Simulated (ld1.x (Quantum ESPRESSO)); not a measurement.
# A TM potential for Sm, from input to tests

Do these settings give a usable potential? It is generated, then checked for transferability, scattering, ghosts and hardness.

Program: ld1.x (Quantum ESPRESSO) 7.5. Reference atom: PBE, scalar-relativistic, spherical and spin-unpolarised. All values are calculated.

### Step 1. The atom and the settings

The settings as typed:

```
element                 : samarium (Sm, Z = 62)
type                    : norm-conserving Troullier–Martins (Kleinman–Bylander form)
frozen core             : [Xe]
valence charge          : 8
reference configuration : 4f6 5d0 6s2 6p0
partial waves           : 6p (bound, empty): rc 3.15 bohr; 5d (bound, empty): rc 3.80 bohr; 4f (bound): rc 1.00 bohr; 6s (bound): rc 3.35 bohr
local potential         : the s channel
core correction         : not asked for
```

The nodes and maxima of the atom's own shells, from an earlier all-electron run, set the scale for the radii.

All-electron outer shells of the reference configuration (PBE, scalar-relativistic, ld1.x):

```json
{"shell": "5s", "level (eV)": "-43.27", "outermost node (bohr)": "0.69", "outermost maximum (bohr)": "1.27"}
{"shell": "5p", "level (eV)": "-23.23", "outermost node (bohr)": "0.73", "outermost maximum (bohr)": "1.43"}
{"shell": "6s", "level (eV)": "-3.58", "outermost node (bohr)": "1.70", "outermost maximum (bohr)": "3.66"}
{"shell": "4f", "level (eV)": "-2.47", "outermost node (bohr)": "–", "outermost maximum (bohr)": "0.61"}
{"shell": "5d", "level (eV)": "-1.68", "outermost node (bohr)": "0.84", "outermost maximum (bohr)": "2.17"}
{"shell": "6p", "level (eV)": "-1.21", "outermost node (bohr)": "2.06", "outermost maximum (bohr)": "4.94"}
```

### Step 2. Generation

Sm.in reads:

```
 &input
   title='Sm', zed=62., rel=1, dft='PBE', iswitch=3,
   config='[Xe] 4f6 5d0 6s2 6p0',
   nld=4, rlderiv=4.10, eminld=-2.0, emaxld=5.0, deld=0.02
 /
 &inputp
   pseudotype=2, tm=.true., lloc=0,
   nlcc=.false.,
   file_pseudopw='Sm.UPF', file_wfcaegen='ae.wfc', file_wfcncgen='nc.wfc', file_beta='beta', file_chi='chi'
 /
4
6P  2  1   0.00   0.00  3.15  3.15  0.0
5D  3  2   0.00   0.00  3.80  3.80  0.0
4F  4  3   6.00   0.00  1.00  1.00  0.0
6S  1  0   2.00   0.00  3.35  3.35  0.0
 &test
   configts(1)='4f6 5d0 6s2 6p0'
 /
```

Launch:

```console
$ ld1.x < Sm.in > Sm.out
```

The output, Sm.out (without the banner and most projector matrices):

```text
     Program LD1 v.7.5
     --------------------------- All-electron run ----------------------------

     Sm
     scalar relativistic calculation

     atomic number is 62.00
     dft =PBE   lsd =0 sic =0 latt =0  beta=0.20 tr2=1.0E-14
     Exchange-correlation= PBE
                           (   1   4   3   4   0   0   0)
     mesh =1259 r(mesh) =  99.27220 a.u. xmin = -7.00 dx = 0.01250
     1 Ry =  13.60569312 eV, c = 137.03599908

     n l     nl                  e(Ry)          e(Ha)          e(eV)
     1 0     1S 1( 2.00)     -3430.9348     -1715.4674    -46680.2466
     2 0     2S 1( 2.00)      -560.6449      -280.3224     -7627.9623
     2 1     2P 1( 6.00)      -500.0836      -250.0418     -6803.9843
     3 0     3S 1( 2.00)      -122.8350       -61.4175     -1671.2552
     3 1     3P 1( 6.00)      -103.9062       -51.9531     -1413.7157
     4 0     4S 1( 2.00)       -24.4078       -12.2039      -332.0844
     4 1     4P 1( 6.00)       -18.1886        -9.0943      -247.4685
     3 2     3D 1(10.00)       -78.2939       -39.1469     -1065.2424
     5 0     5S 1( 2.00)        -3.1802        -1.5901       -43.2685
     5 1     5P 1( 6.00)        -1.7074        -0.8537       -23.2302
     4 2     4D 1(10.00)        -9.4665        -4.7333      -128.7985
     4 3     4F 1( 6.00)        -0.1815        -0.0908        -2.4700
     5 2     5D 1( 0.00)        -0.1236        -0.0618        -1.6818
     6 0     6S 1( 2.00)        -0.2633        -0.1316        -3.5822
     6 1     6P 1( 0.00)        -0.0888        -0.0444        -1.2080

     final scf error:  7.8E-15 reached in  28 iterations

     Etot =  -20854.432852 Ry,  -10427.216426 Ha, -283739.013644 eV

     Ekin =   22293.799343 Ry,   11146.899671 Ha,  303322.592400 eV
     Encl =  -50769.955657 Ry,  -25384.977828 Ha, -690760.436536 eV
     Eh   =    8092.225354 Ry,    4046.112677 Ha,  110100.334842 eV
     Exc  =    -470.501892 Ry,    -235.250946 Ha,   -6401.504350 eV

     normalization and overlap integrals

     s(1S/1S) =  1.000000  <r> =   0.0227  <r2> =    0.0007  r(max) =   0.0144
     s(2S/2S) =  1.000000  <r> =   0.0970  <r2> =    0.0111  r(max) =   0.0819
     s(2P/2P) =  1.000000  <r> =   0.0855  <r2> =    0.0089  r(max) =   0.0662
     s(3S/3S) =  1.000000  <r> =   0.2549  <r2> =    0.0742  r(max) =   0.2341
     s(3P/3P) =  1.000000  <r> =   0.2533  <r2> =    0.0743  r(max) =   0.2283
     s(4S/4S) =  1.000000  <r> =   0.5791  <r2> =    0.3785  r(max) =   0.5408
     s(4P/4P) =  1.000000  <r> =   0.6132  <r2> =    0.4276  r(max) =   0.5615
     s(3D/3D) =  1.000000  <r> =   0.2310  <r2> =    0.0627  r(max) =   0.1869
     s(5S/5S) =  1.000000  <r> =   1.4099  <r2> =    2.2375  r(max) =   1.2654
     s(5P/5P) =  1.000000  <r> =   1.6611  <r2> =    3.1415  r(max) =   1.4339
     s(4D/4D) =  1.000000  <r> =   0.6707  <r2> =    0.5221  r(max) =   0.5903
     s(4F/4F) =  1.000000  <r> =   1.0194  <r2> =    1.4728  r(max) =   0.6129
     s(5D/5D) =  1.000000  <r> =   3.3473  <r2> =   14.1568  r(max) =   2.1660
     s(6S/6S) =  1.000000  <r> =   4.3206  <r2> =   21.2266  r(max) =   3.6615
     s(6P/6P) =  1.000000  <r> =   6.0658  <r2> =   42.3694  r(max) =   4.9425

     ------------------------ End of All-electron run ------------------------

     --------------------- Generating NC pseudopotential ---------------------

      Generating local pot.: lloc=0, matching radius rcloc =   3.3500

      Wfc   6P  rcut= 3.151  Using Troullier-Martins method

      Wfc   5D  rcut= 3.754  Using Troullier-Martins method

      Wfc   4F  rcut= 0.998  Using Troullier-Martins method

     ------------------- End of pseudopotential generation -------------------

     [... the all-electron block is printed once more ...]


     Computing logarithmic derivative in   4.12322

       Warning: n=4, l=3 expected 0 nodes, found 1
       Setting wfc to zero for this iteration
       (This warning will only be printed once per wavefunction)

     Computing logarithmic derivative in   4.12322
     Computing the partial wave expansion
       no projector for channel:   0
     R is outside the sphere for l=    1 j= 0.00
     R is outside the sphere for l=    2 j= 0.00
     R is outside the sphere for l=    3 j= 0.00

     ---------------------- Testing the pseudopotential ----------------------

     Sm
     scalar relativistic calculation

     atomic number is 62.00   valence charge is  8.00
     dft =PBE   lsd =0 sic =0 latt =0  beta=0.20 tr2=1.0E-14
     mesh =1259 r(mesh) =  99.27220 xmin = -7.00 dx = 0.01250

     n l     nl             e AE (Ry)        e PS (Ry)    De AE-PS (Ry)
     4 3     4F   1( 6.00)       -0.18154       -0.18142       -0.00012
     3 2     5D   1( 0.00)       -0.12361       -0.12361       -0.00000
     1 0     6S   1( 2.00)       -0.26329       -0.26329       -0.00000
     2 1     6P   1( 0.00)       -0.08879       -0.08879       -0.00000

     eps = 9.6E-15  iter = 58

     Etot =  -20854.432852 Ry,  -10427.216426 Ha, -283739.013644 eV
     Etotps =   -39.626754 Ry,     -19.813377 Ha,    -539.149453 eV

     Ekin =     169.789738 Ry,      84.894869 Ha,    2310.107074 eV
     Encl =     -63.141687 Ry,     -31.570844 Ha,    -859.086422 eV
     Ehrt =      40.529088 Ry,      20.264544 Ha,     551.426337 eV
     Ecxc =      -8.697964 Ry,      -4.348982 Ha,    -118.341833 eV
     Epseu=    -178.105929 Ry,     -89.052964 Ha,   -2423.254609 eV

     ---------------------- End of pseudopotential test ----------------------
```

Run time: 1.9 s. Hardware: 1 thread of Neoverse-V2, shared host. (Generation and the later configuration tests together.)

All-electron and pseudo partial waves u(r) = r·R(r), from the program's wave files:

| r (bohr) | 4f AE | 4f PS |
| --- | --- | --- |
| 0.190 | 0.2871 | 0.0996 |
| 0.380 | 0.8067 | 0.7187 |
| 0.570 | 0.9991 | 1.0826 |
| 0.760 | 0.9632 | 0.9816 |
| 0.950 | 0.8495 | 0.8495 |
| 1.140 | 0.7256 | 0.7256 |
| 1.330 | 0.6131 | 0.6131 |
| 1.520 | 0.5163 | 0.5163 |
| 1.710 | 0.4350 | 0.4350 |
| 1.900 | 0.3673 | 0.3673 |
| 2.090 | 0.3114 | 0.3114 |
| 2.280 | 0.2652 | 0.2652 |
| 2.470 | 0.2271 | 0.2271 |
| 2.660 | 0.1955 | 0.1955 |
| 2.850 | 0.1692 | 0.1692 |
| 3.040 | 0.1473 | 0.1473 |
| 3.230 | 0.1289 | 0.1289 |
| 3.420 | 0.1134 | 0.1134 |
| 3.610 | 0.1002 | 0.1002 |
| 3.800 | 0.0888 | 0.0888 |
| 3.990 | 0.0791 | 0.0791 |
| 4.180 | 0.0705 | 0.0705 |
| 4.370 | 0.0631 | 0.0631 |
| 4.560 | 0.0565 | 0.0565 |
| 4.750 | 0.0507 | 0.0507 |
| 4.940 | 0.0455 | 0.0455 |

### Step 3. Configuration tests

Sm.test.in reads:

```
 &input
   title='Sm', zed=62., rel=1, dft='PBE', iswitch=2,
   config='[Xe] 4f6 5d0 6s2 6p0'
 /
 &test
   file_pseudo='Sm.UPF', nconf=8,
   configts(1)='4f6 5d0 6s2 6p0',
   configts(2)='4f6 5d0 6s1 6p0',
   configts(3)='4f6 5d0 6s0 6p0',
   configts(4)='4f5 5d0 6s0 6p0',
   configts(5)='4f7 5d0 6s0 6p0',
   configts(6)='4f5 5d0 6s2 6p0',
   configts(7)='4f5 5d1 6s1 6p0',
   configts(8)='4f6 5d0 6s0 6p2'
 /
```

Launch:

```console
$ ld1.x < Sm.test.in > Sm.test.out
```

Sm.test.out, the pseudopotential blocks, each with the warnings that came before it:

```text
     BEWARE! Errors in PS-KS equations
     Warning: n=4, l=3 expected 0 nodes, found 1
     ---------------------- Testing the pseudopotential ----------------------

     Sm
     scalar relativistic calculation

     atomic number is 62.00   valence charge is  8.00
     dft =PBE   lsd =0 sic =0 latt =0  beta=0.20 tr2=1.0E-14
     mesh =1259 r(mesh) =  99.27220 xmin = -7.00 dx = 0.01250

     n l     nl             e AE (Ry)        e PS (Ry)    De AE-PS (Ry)
     4 3     4F   1( 6.00)       -0.18154       -0.18142       -0.00012
     3 2     5D   1( 0.00)       -0.12361       -0.12361       -0.00000
     1 0     6S   1( 2.00)       -0.26329       -0.26329       -0.00000
     2 1     6P   1( 0.00)       -0.08879       -0.08879       -0.00000

     eps = 9.3E-15  iter = 19

     Etot =  -20854.432852 Ry,  -10427.216426 Ha, -283739.013644 eV
     Etotps =   -39.626753 Ry,     -19.813377 Ha,    -539.149444 eV

     Ekin =     169.789738 Ry,      84.894869 Ha,    2310.107072 eV
     Encl =     -63.141687 Ry,     -31.570844 Ha,    -859.086418 eV
     Ehrt =      40.529088 Ry,      20.264544 Ha,     551.426330 eV
     Ecxc =      -8.697964 Ry,      -4.348982 Ha,    -118.341832 eV
     Epseu=    -178.105928 Ry,     -89.052964 Ha,   -2423.254596 eV

     ---------------------- End of pseudopotential test ----------------------

     ---------------------- Testing the pseudopotential ----------------------

     Sm
     [...]
     n l     nl             e AE (Ry)        e PS (Ry)    De AE-PS (Ry)
     4 3     4F   1( 6.00)       -0.62951       -0.62561       -0.00390
     3 2     5D   1( 0.00)       -0.52929       -0.52561       -0.00368
     1 0     6S   1( 1.00)       -0.61881       -0.61442       -0.00439
     2 1     6P   1( 0.00)       -0.39011       -0.38909       -0.00102

     eps = 3.5E-15  iter = 38

     Etot =  -20853.995804 Ry,  -10426.997902 Ha, -283733.067302 eV
     Etotps =   -39.190567 Ry,     -19.595283 Ha,    -533.214827 eV
     dEtot_ae =       0.437048 Ry
     dEtot_ps =       0.436186 Ry,   Delta E=       0.000862 Ry

     [...]
     ---------------------- End of pseudopotential test ----------------------

     ---------------------- Testing the pseudopotential ----------------------

     Sm
     [...]
     n l     nl             e AE (Ry)        e PS (Ry)    De AE-PS (Ry)
     4 3     4F   1( 6.00)       -1.15469       -1.14242       -0.01227  !
     3 2     5D   1( 0.00)       -1.00111       -0.97322       -0.02789  !
     1 0     6S   1( 0.00)       -1.01278       -0.96788       -0.04490  !
     2 1     6P   1( 0.00)       -0.72086       -0.68755       -0.03332  !

     eps = 1.1E-15  iter =  7

     Etot =  -20853.180749 Ry,  -10426.590375 Ha, -283721.977913 eV
     Etotps =   -38.396482 Ry,     -19.198241 Ha,    -522.410749 eV
     dEtot_ae =       1.252103 Ry
     dEtot_ps =       1.230271 Ry,   Delta E=       0.021832 Ry

     [...]
     ---------------------- End of pseudopotential test ----------------------

     ---------------------- Testing the pseudopotential ----------------------

     Sm
     [...]
     n l     nl             e AE (Ry)        e PS (Ry)    De AE-PS (Ry)
     4 3     4F   1( 5.00)       -2.38289       -2.70140        0.31851  !
     3 2     5D   1( 0.00)       -1.79694       -1.80371        0.00677  !
     1 0     6S   1( 0.00)       -1.61280       -1.56946       -0.04334  !
     2 1     6P   1( 0.00)       -1.23667       -1.22272       -0.01395  !

     eps = 1.8E-16  iter =  9

     Etot =  -20851.428368 Ry,  -10425.714184 Ha, -283698.135557 eV
     Etotps =   -36.498736 Ry,     -18.249368 Ha,    -496.590601 eV
     dEtot_ae =       3.004484 Ry
     dEtot_ps =       3.128017 Ry,   Delta E=      -0.123533 Ry

     [...]
     ---------------------- End of pseudopotential test ----------------------

     BEWARE! Errors in PS-KS equations
     Warning: n=1, l=0 expected 0 nodes, found 1
     Warning: n=2, l=1 expected 0 nodes, found 2
     Warning: n=3, l=2 expected 0 nodes, found 2
     ---------------------- Testing the pseudopotential ----------------------

     Sm
     [...]
     n l     nl             e AE (Ry)        e PS (Ry)    De AE-PS (Ry)
     4 3     4F   1( 7.00)       -0.24392       -0.02391       -0.22001  !
     3 2     5D   1( 0.00)       -0.38260       -0.38260        0.00000
     1 0     6S   1( 0.00)       -0.52708       -0.52708        0.00000
     2 1     6P   1( 0.00)       -0.32721       -0.32721        0.00000

     eps = 2.1E-28  iter =  7

     Etot =  -20853.843108 Ry,  -10426.921554 Ha, -283730.989759 eV
     Etotps =    -0.167382 Ry,      -0.083691 Ha,      -2.277342 eV
     dEtot_ae =       0.589745 Ry
     dEtot_ps =      39.459372 Ry,   Delta E=     -38.869627 Ry

     [...]
     ---------------------- End of pseudopotential test ----------------------

     ---------------------- Testing the pseudopotential ----------------------

     Sm
     [...]
     n l     nl             e AE (Ry)        e PS (Ry)    De AE-PS (Ry)
     4 3     4F   1( 5.00)       -1.21178       -1.49447        0.28269  !
     3 2     5D   1( 0.00)       -0.73509       -0.76409        0.02900  !
     1 0     6S   1( 2.00)       -0.73131       -0.73449        0.00318
     2 1     6P   1( 0.00)       -0.46341       -0.47180        0.00840  !

     eps = 9.2E-15  iter = 24

     Etot =  -20853.758828 Ry,  -10426.879414 Ha, -283729.843073 eV
     Etotps =   -38.820520 Ry,     -19.410260 Ha,    -528.180089 eV
     dEtot_ae =       0.674025 Ry
     dEtot_ps =       0.806233 Ry,   Delta E=      -0.132208 Ry

     [...]
     ---------------------- End of pseudopotential test ----------------------

     ---------------------- Testing the pseudopotential ----------------------

     Sm
     [...]
     n l     nl             e AE (Ry)        e PS (Ry)    De AE-PS (Ry)
     4 3     4F   1( 5.00)       -1.04101       -1.29098        0.24997  !
     3 2     5D   1( 1.00)       -0.62537       -0.66788        0.04251  !
     1 0     6S   1( 1.00)       -0.66285       -0.66321        0.00035
     2 1     6P   1( 0.00)       -0.41510       -0.41671        0.00161

     eps = 1.5E-15  iter = 24

     Etot =  -20853.741612 Ry,  -10426.870806 Ha, -283729.608843 eV
     Etotps =   -38.837554 Ry,     -19.418777 Ha,    -528.411847 eV
     dEtot_ae =       0.691240 Ry
     dEtot_ps =       0.789199 Ry,   Delta E=      -0.097959 Ry

     [...]
     ---------------------- End of pseudopotential test ----------------------

     ---------------------- Testing the pseudopotential ----------------------

     Sm
     [...]
     n l     nl             e AE (Ry)        e PS (Ry)    De AE-PS (Ry)
     4 3     4F   1( 6.00)       -0.36093       -0.35323       -0.00770  !
     3 2     5D   1( 0.00)       -0.25818       -0.24850       -0.00968  !
     1 0     6S   1( 0.00)       -0.35918       -0.35061       -0.00857  !
     2 1     6P   1( 2.00)       -0.16584       -0.16465       -0.00118

     eps = 7.5E-15  iter = 14

     Etot =  -20854.064764 Ry,  -10427.032382 Ha, -283734.005544 eV
     Etotps =   -39.265067 Ry,     -19.632533 Ha,    -534.228449 eV
     dEtot_ae =       0.368089 Ry
     dEtot_ps =       0.361686 Ry,   Delta E=       0.006402 Ry

     [...]
     ---------------------- End of pseudopotential test ----------------------
```

1 test gave no usable energy difference (4f7 5d0 6s0 6p0).

Excitation and ionisation energies from 4f6 5d0 6s2 6p0, with the error of the potential.

```csv
valence configuration,charge,ΔE all-electron (eV),error AE − PS (meV)
4f6 5d0 6s1 6p0,+1,5.946,+12
4f6 5d0 6s0 6p0,+2,17.036,+297
4f5 5d0 6s0 6p0,+3,40.878,-1681
4f5 5d0 6s2 6p0,+1,9.171,-1799
4f5 5d1 6s1 6p0,+1,9.405,-1333
4f6 5d0 6s0 6p2,0,5.008,+87
```

### Step 4. Does it scatter like the atom?

Taken from the files of the generation run. The phase is arctan(r·u′/u) with u = r·R, unwrapped, with energies in Ry. A pole is an energy at which the radial function vanishes at the test radius. The pseudo phase is shifted by a multiple of π to meet the all-electron one at the reference energy. Levels narrower than the energy grid can be missing from the poles. The last column is the largest difference on the grid between −1 and +1 Ry.

| channel | radius (bohr) | reference (Ry) | poles AE | poles PS | window around the reference with phases within 0.05 rad (Ry) | largest difference near zero (rad) |
| --- | --- | --- | --- | --- | --- | --- |
| s | 4.12 | -0.26 | 0.51, 4.10 | 0.48, 2.81 | below 1.1 | 0.027 |
| p | 4.12 | -0.09 | -1.69, 1.20 | 1.02, 4.51 | -1.6 to 1.1 | 0.039 |
| d | 4.12 | -0.12 | 0.11, 2.55 | 0.12, 3.16 | below 0.6 | 0.169 |
| f | 4.12 | -0.18 | -0.17, 1.78, 4.64 | -0.17, 2.51 | below 0.3 | 0.815 |

Phases (rad) along the scan:

| E (Ry) | f AE | f PS | d AE | d PS |
| --- | --- | --- | --- | --- |
| -2.00 | 1.412 | 1.413 | 1.395 | 1.395 |
| -1.52 | 1.394 | 1.394 | 1.367 | 1.368 |
| -1.04 | 1.366 | 1.368 | 1.317 | 1.319 |
| -0.56 | 1.319 | 1.323 | 1.182 | 1.185 |
| -0.08 | -1.857 | -1.845 | -1.112 | -1.111 |
| 0.40 | -2.126 | -2.047 | -1.772 | -1.752 |
| 0.88 | -3.700 | -2.885 | -2.237 | -2.068 |
| 1.36 | -4.551 | -4.300 | -4.159 | -3.614 |
| 1.84 | -4.730 | -4.581 | -4.563 | -4.437 |
| 2.32 | -4.863 | -4.684 | -4.678 | -4.601 |
| 2.80 | -5.241 | -4.750 | -4.747 | -4.675 |
| 3.28 | -7.392 | -4.812 | -4.816 | -4.723 |
| 3.76 | -7.718 | -4.905 | -4.936 | -4.764 |
| 4.24 | -7.809 | -5.172 | -5.512 | -4.811 |
| 4.72 | -7.862 | -6.956 | -7.454 | -4.881 |

### Step 5. Cutoff and ghost test in a Bessel basis

This step uses the generator's waves and projectors in a separate script. Basis: spherical Bessel functions vanishing at 20 bohr, q² up to the cutoff; potential fixed at the reference.

All-electron valence levels (Ry): 6p -0.0888, 5d -0.1236, 4f -0.1815, 6s -0.2633. The lowest levels of each channel (Ry) by cutoff; the last column sums, over occupied levels, occupation times the distance from the level at 400 Ry. A positive value at high cutoff is not a bound level.

| cutoff (Ry) | p #1 | p #2 | d #1 | f #1 | s #1 | Σ f·Δε (mRy) |
| --- | --- | --- | --- | --- | --- | --- |
| 8 | -3.7652 | -0.0730 | -0.1061 | 0.0913 | -0.2631 | 1635.7 |
| 18 | -6.2960 | -0.0883 | -0.1236 | 0.0913 | -0.2633 | 1635.2 |
| 35 | -6.4394 | -0.0887 | -0.1236 | 0.0913 | -0.2633 | 1635.2 |
| 55 | -6.4508 | -0.0887 | -0.1236 | 0.0913 | -0.2633 | 1635.2 |
| 90 | -6.4518 | -0.0887 | -0.1236 | 0.0913 | -0.2633 | 1635.1 |
| 140 | -6.4520 | -0.0887 | -0.1236 | 0.0912 | -0.2633 | 1634.9 |
| 230 | -6.4520 | -0.0887 | -0.1236 | -0.1348 | -0.2633 | 278.6 |
| 400 | -6.4520 | -0.0887 | -0.1236 | -0.1813 | -0.2633 | 0.0 |

The sum stays within 10 mRy only somewhere over 300 Ry and within 1 mRy only somewhere over 300 Ry. The sum leaves out empty levels, which can need more. Ghost test: ghost state, bound below the all-electron valence or empty levels of the same l: p at -87.8 eV.

### Step 6. Outcome

| quantity | value |
| --- | --- |
| cutoffs for 10 and 1 mRy, occupied levels | over 300 Ry and over 300 Ry |
| bound ghosts | p at -87.78 eV |
| largest test error (AE − PS) | -1799 meV, for 4f5 5d0 6s2 6p0 (1 test unsolved) |
| largest phase difference near zero energy, channels read | 0.815 rad |

It has a bound ghost (p), a state that the atom doesn't have, and that rules the file out. The worst unpolarised test, 4f5 5d0 6s2 6p0, is off by 1799 meV on 9.2 eV; by total energies transferability rates as poor. Of the tests 1 gave no usable energy difference, which is a warning in itself. By its cutoff, over 300 Ry for the looser tolerance, it is very hard. The slowest occupied level is 4f: taken alone it needs over 300 Ry to come within 1 mRy, against 8 Ry for 6s. Of the channels read, f scatters worst near zero energy, by up to 0.81 rad. All of this concerns the isolated atom, not yet a solid.
